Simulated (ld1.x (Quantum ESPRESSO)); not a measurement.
# Pseudopotential generation for Yb: PAW, PBEsol

Aim: build the potential from the settings below, then test how well it stands in for the atom: other configurations, scattering, ghost states and the plane-wave cutoff that it needs.

Method: ld1.x (Quantum ESPRESSO) 7.5, PBEsol, scalar-relativistic.

### Step 1. The atom and the settings

Typed settings, in words:

| Item | Value |
| --- | --- |
| element | ytterbium (Yb, Z = 70) |
| type | PAW |
| frozen core | [Kr] 4d10 |
| valence charge | 24 |
| reference configuration | 4f14 5s2 5p6 5d0 6s0.5 6p0 (charge +1.5) |
| partial waves | 5s (bound): rcut 1.55, rcutus 1.95 bohr; 6s (bound): rcut 1.55, rcutus 1.95 bohr; 5p (bound): rcut 1.90, rcutus 2.05 bohr; 6p (bound, empty): rcut 1.90, rcutus 2.05 bohr; 5d (bound, empty): rcut 2.65, rcutus 3.45 bohr; 5d channel at 0.1 Ry: rcut 2.65, rcutus 3.45 bohr; 4f (bound): rcut 0.90, rcutus 1.15 bohr; 4f channel at 2.05 Ry: rcut 0.90, rcutus 1.15 bohr |
| local potential | all-electron potential smoothed inside 1.65 bohr (lloc = -1) |
| core correction | Bessel-smoothed model core inside 0.65 bohr |
| augmentation charge | PSQ, inside the norm-conserving radii |

The nodes and maxima of the atom's own shells, from an earlier all-electron run, set the scale for the radii.

All-electron outer shells of the reference configuration (PBEsol, scalar-relativistic, ld1.x):

| shell | level (eV) | outermost node (bohr) | outermost maximum (bohr) |
| --- | --- | --- | --- |
| 4p | -348.41 | 0.26 | 0.48 |
| 4d | -188.32 | 0.24 | 0.49 |
| 5s | -65.65 | 0.58 | 1.07 |
| 5p | -38.11 | 0.62 | 1.24 |
| 4f | -13.60 | – | 0.49 |
| 6s | -12.10 | 1.45 | 2.97 |
| 5d | -9.77 | 0.70 | 1.89 |
| 6p | -7.88 | 1.77 | 3.86 |

### Step 2. Generating the potential

Input file Yb.in:

```
 &input
   title='Yb', zed=70., rel=1, dft='PBESOL', iswitch=3,
   config='[Xe] 4f14 5d0 6s0.5 6p0',
   nld=4, rlderiv=3.75, eminld=-7.0, emaxld=5.0, deld=0.02
 /
 &inputp
   pseudotype=3, lpaw=.true., tm=.true., lloc=-1, rcloc=1.65,
   nlcc=.true., new_core_ps=.true., rcore=0.65,
   which_augfun='PSQ', rmatch_augfun_nc=.true.,
   file_pseudopw='Yb.UPF', file_wfcaegen='ae.wfc', file_wfcncgen='nc.wfc', file_beta='beta', file_chi='chi', file_wfcusgen='us.wfc'
 /
8
5S  1  0   2.00   0.00  1.55  1.95  0.0
6S  2  0   0.50   0.00  1.55  1.95  0.0
5P  2  1   6.00   0.00  1.90  2.05  0.0
6P  3  1   0.00   0.00  1.90  2.05  0.0
5D  3  2   0.00   0.00  2.65  3.45  0.0
5D  3  2   0.00   0.10  2.65  3.45  0.0
4F  4  3  14.00   0.00  0.90  1.15  0.0
4F  4  3   0.00   2.05  0.90  1.15  0.0
 &test
   configts(1)='4f14 5s2 5p6 5d0 6s0.5 6p0'
 /
```

Command:

```console
$ ld1.x < Yb.in > Yb.out
```

What the program wrote to Yb.out (without the banner and most projector matrices):

```text
     Program LD1 v.7.5
     --------------------------- All-electron run ----------------------------

     Yb
     scalar relativistic calculation

     atomic number is 70.00
     dft =PBESOL   lsd =0 sic =0 latt =0  beta=0.20 tr2=1.0E-14
     Exchange-correlation= PBESOL
                           (   1   4  10   8   0   0   0)
     mesh =1269 r(mesh) =  99.63413 a.u. xmin = -7.00 dx = 0.01250
     1 Ry =  13.60569312 eV, c = 137.03599908

     n l     nl                  e(Ry)          e(Ha)          e(eV)
     1 0     1S 1( 2.00)     -4500.5204     -2250.2602    -61232.6994
     2 0     2S 1( 2.00)      -763.1622      -381.5811    -10383.3503
     2 1     2P 1( 6.00)      -672.7298      -336.3649     -9152.9548
     3 0     3S 1( 2.00)      -172.5933       -86.2967     -2348.2520
     3 1     3P 1( 6.00)      -145.3389       -72.6695     -1977.4370
     4 0     4S 1( 2.00)       -34.5530       -17.2765      -470.1178
     4 1     4P 1( 6.00)       -25.6080       -12.8040      -348.4144
     3 2     3D 1(10.00)      -112.1582       -56.0791     -1525.9905
     5 0     5S 1( 2.00)        -4.8252        -2.4126       -65.6507
     5 1     5P 1( 6.00)        -2.8007        -1.4003       -38.1054
     4 2     4D 1(10.00)       -13.8412        -6.9206      -188.3187
     4 3     4F 1(14.00)        -0.9997        -0.4999       -13.6018
     5 2     5D 1( 0.00)        -0.7183        -0.3592        -9.7736
     6 0     6S 1( 0.50)        -0.8897        -0.4448       -12.1048
     6 1     6P 1( 0.00)        -0.5793        -0.2896        -7.8815

     final scf error:  9.4E-15 reached in  28 iterations

     Etot =  -28110.003018 Ry,  -14055.001509 Ha, -382456.074747 eV

     Ekin =   30635.330948 Ry,   15317.665474 Ha,  416814.911603 eV
     Encl =  -69156.935724 Ry,  -34578.467862 Ha, -940928.044784 eV
     Eh   =   10987.964545 Ry,    5493.982273 Ha,  149498.873648 eV
     Exc  =    -576.362787 Ry,    -288.181394 Ha,   -7841.815214 eV

     normalization and overlap integrals

     s(1S/1S) =  1.000000  <r> =   0.0197  <r2> =    0.0005  r(max) =   0.0123
     s(2S/2S) =  1.000000  <r> =   0.0833  <r2> =    0.0082  r(max) =   0.0708
     s(2P/2P) =  1.000000  <r> =   0.0742  <r2> =    0.0067  r(max) =   0.0572
     s(3S/3S) =  1.000000  <r> =   0.2168  <r2> =    0.0537  r(max) =   0.1997
     s(3P/3P) =  1.000000  <r> =   0.2163  <r2> =    0.0542  r(max) =   0.1972
     s(4S/4S) =  1.000000  <r> =   0.4880  <r2> =    0.2690  r(max) =   0.4557
     s(4P/4P) =  1.000000  <r> =   0.5184  <r2> =    0.3060  r(max) =   0.4790
     s(3D/3D) =  1.000000  <r> =   0.1961  <r2> =    0.0451  r(max) =   0.1595
     s(5S/5S) =  1.000000  <r> =   1.2077  <r2> =    1.6445  r(max) =   1.0661
     s(5P/5P) =  1.000000  <r> =   1.4437  <r2> =    2.3770  r(max) =   1.2386
     s(4D/4D) =  1.000000  <r> =   0.5603  <r2> =    0.3647  r(max) =   0.4912
     s(4F/4F) =  1.000000  <r> =   0.7829  <r2> =    0.8463  r(max) =   0.4851
     s(5D/5D) =  1.000000  <r> =   2.5759  <r2> =    7.9833  r(max) =   1.8946
     s(6S/6S) =  1.000000  <r> =   3.3850  <r2> =   12.8901  r(max) =   2.9713
     s(6P/6P) =  1.000000  <r> =   4.3736  <r2> =   21.5123  r(max) =   3.8632

     ------------------------ End of All-electron run ------------------------

     --------------------- Generating PAW atomic setup --------------------

      Generating local potential from pseudized AE potential:
      Matching radius rcloc =   1.6500

      Local pseudo, rcloc= 1.651 Estimated cut-off energy=     8.85 Ry

      Computing core charge for nlcc:

       r > 0.65 : true rho core
      Core charge pseudized with two Bessel functions
      Integrated core pseudo-charge :  27.26
      Wfc-us  5S rcutus= 1.967  Estimated cut-off energy=    14.25 Ry
      Wfc-us  6S rcutus= 1.967  Estimated cut-off energy=    28.88 Ry
      Wfc-us  5P rcutus= 2.068  Estimated cut-off energy=    19.55 Ry
      Wfc-us  6P rcutus= 2.068  Estimated cut-off energy=    35.06 Ry
      Wfc-us  5D rcutus= 3.409  Estimated cut-off energy=    10.03 Ry
      Wfc-us  5D rcutus= 3.409  Estimated cut-off energy=    18.11 Ry
      Wfc-us  4F rcutus= 1.164  Estimated cut-off energy=   117.13 Ry
      Wfc-us  4F rcutus= 1.164  Estimated cut-off energy=   194.55 Ry

     Required augmentation: PSQ   radius:    3.450000

     Q pseudized with Bessel functions
     Expected ecutrho=     701.5598 due to l1=  3   l2=  3

     Estimated PAW energy =-1001.905545 Ryd

     The PAW screened D coefficients
     7.60638     4.52323     0.00000     0.00000     0.00000     0.00000
     0.00000     0.00000
     4.52323     2.33954     0.00000     0.00000     0.00000     0.00000
     0.00000     0.00000
     0.00000     0.00000     1.12077     0.82977     0.00000     0.00000
     0.00000     0.00000
     0.00000     0.00000     0.82977     0.35851     0.00000     0.00000
     0.00000     0.00000
     0.00000     0.00000     0.00000     0.00000    -0.25122     0.18036
     0.00000     0.00000
     0.00000     0.00000     0.00000     0.00000     0.18036     0.10612
     0.00000     0.00000
     0.00000     0.00000     0.00000     0.00000     0.00000     0.00000
    -4.99760    -4.32082
     0.00000     0.00000     0.00000     0.00000     0.00000     0.00000
    -4.32082    -8.05105

     The PAW descreened D coefficients (US)
     0.32763     0.06950     0.00000     0.00000     0.00000     0.00000
     0.00000     0.00000
     0.06950    -0.80674     0.00000     0.00000     0.00000     0.00000
     0.00000     0.00000
     0.00000     0.00000     1.14233    -1.12701     0.00000     0.00000
     0.00000     0.00000
     0.00000     0.00000    -1.12701    -0.69901     0.00000     0.00000
     0.00000     0.00000
     0.00000     0.00000     0.00000     0.00000     0.98507     2.38415
     0.00000     0.00000
     0.00000     0.00000     0.00000     0.00000     2.38415     2.15879
     0.00000     0.00000
     0.00000     0.00000     0.00000     0.00000     0.00000     0.00000
     3.24731     0.07064
     0.00000     0.00000     0.00000     0.00000     0.00000     0.00000
     0.07064    -6.56981

     ------------------- End of pseudopotential generation -------------------

     [... the all-electron block is printed once more ...]


     Computing logarithmic derivative in   3.74445
     Computing logarithmic derivative in   3.74445
     Computing the partial wave expansion
     R is outside the sphere for l=    0 j= 0.00
     R is outside the sphere for l=    0 j= 0.00
     R is outside the sphere for l=    1 j= 0.00
     R is outside the sphere for l=    1 j= 0.00
     R is outside the sphere for l=    2 j= 0.00
     R is outside the sphere for l=    2 j= 0.00
     R is outside the sphere for l=    3 j= 0.00
     R is outside the sphere for l=    3 j= 0.00

     ---------------------- Testing the pseudopotential ----------------------

     Yb
     scalar relativistic calculation

     atomic number is 70.00   valence charge is 24.00
     dft = SLA  PW   PSX  PSC   lsd =0 sic =0 latt =0  beta=0.20 tr2=1.0E-14
     mesh =1269 r(mesh) =  99.63413 xmin = -7.00 dx = 0.01250

     n l     nl             e AE (Ry)        e PS (Ry)    De AE-PS (Ry)
     4 3     4F   1(14.00)       -0.99971       -0.99974        0.00003
     1 0     5S   1( 2.00)       -4.82524       -4.82526        0.00002
     2 1     5P   1( 6.00)       -2.80069       -2.80072        0.00002
     3 2     5D   1( 0.00)       -0.71834       -0.71836        0.00001
     2 0     6S   1( 0.50)       -0.88968       -0.88969        0.00001
     3 1     6P   1( 0.00)       -0.57928       -0.57929        0.00001

     eps = 9.8E-16  iter =  8

     Etot =  -28110.003018 Ry,  -14055.001509 Ha, -382456.074747 eV
     Etotps = -1001.905555 Ry,    -500.952777 Ha,  -13631.619518 eV

     Ekin =     892.453064 Ry,     446.226532 Ha,   12142.442511 eV
     Encl =   -1779.788859 Ry,    -889.894430 Ha,  -24215.261044 eV
     Ehrt =     461.792994 Ry,     230.896497 Ha,    6283.013767 eV
     Ecxc =    -576.362753 Ry,    -288.181377 Ha,   -7841.814751 eV
     (Ecc =    -115.983518 Ry,     -57.991759 Ha,   -1578.036155 eV)

     ---------------------- End of pseudopotential test ----------------------
```

It took 6 s on 1 thread of Intel Xeon 6975P-C, shared host. This counts the later configuration tests of the new file too.

Partial waves on a coarse radial grid (AE all-electron, PS pseudo):

```csv
r (bohr),5d AE,5d PS,6s AE,6s PS
0.173,0.1155,0.0010,-0.1228,-0.2602
0.345,-0.2091,0.0074,0.1699,-0.4695
0.518,-0.2081,0.0241,0.0689,-0.5939
0.690,-0.0151,0.0539,-0.1695,-0.6174
0.862,0.1944,0.0981,-0.2940,-0.5497
1.035,0.3643,0.1559,-0.2865,-0.4153
1.208,0.4858,0.2240,-0.1932,-0.2475
1.380,0.5655,0.2972,-0.0599,-0.0763
1.553,0.6137,0.3707,0.0838,0.0821
1.725,0.6379,0.4378,0.2184,0.2191
1.898,0.6448,0.4945,0.3363,0.3363
2.070,0.6392,0.5362,0.4324,0.4324
2.242,0.6246,0.5614,0.5069,0.5069
2.415,0.6039,0.5703,0.5616,0.5616
2.588,0.5790,0.5645,0.5981,0.5981
2.760,0.5516,0.5471,0.6188,0.6188
2.932,0.5226,0.5221,0.6265,0.6265
3.105,0.4927,0.4929,0.6234,0.6234
3.278,0.4626,0.4626,0.6117,0.6117
3.450,0.4328,0.4328,0.5933,0.5933
3.623,0.4035,0.4035,0.5696,0.5696
3.795,0.3751,0.3751,0.5423,0.5423
3.968,0.3475,0.3475,0.5123,0.5123
4.140,0.3212,0.3212,0.4810,0.4810
4.312,0.2962,0.2962,0.4490,0.4490
4.485,0.2724,0.2724,0.4168,0.4168
```

[end of part 1 of 2]
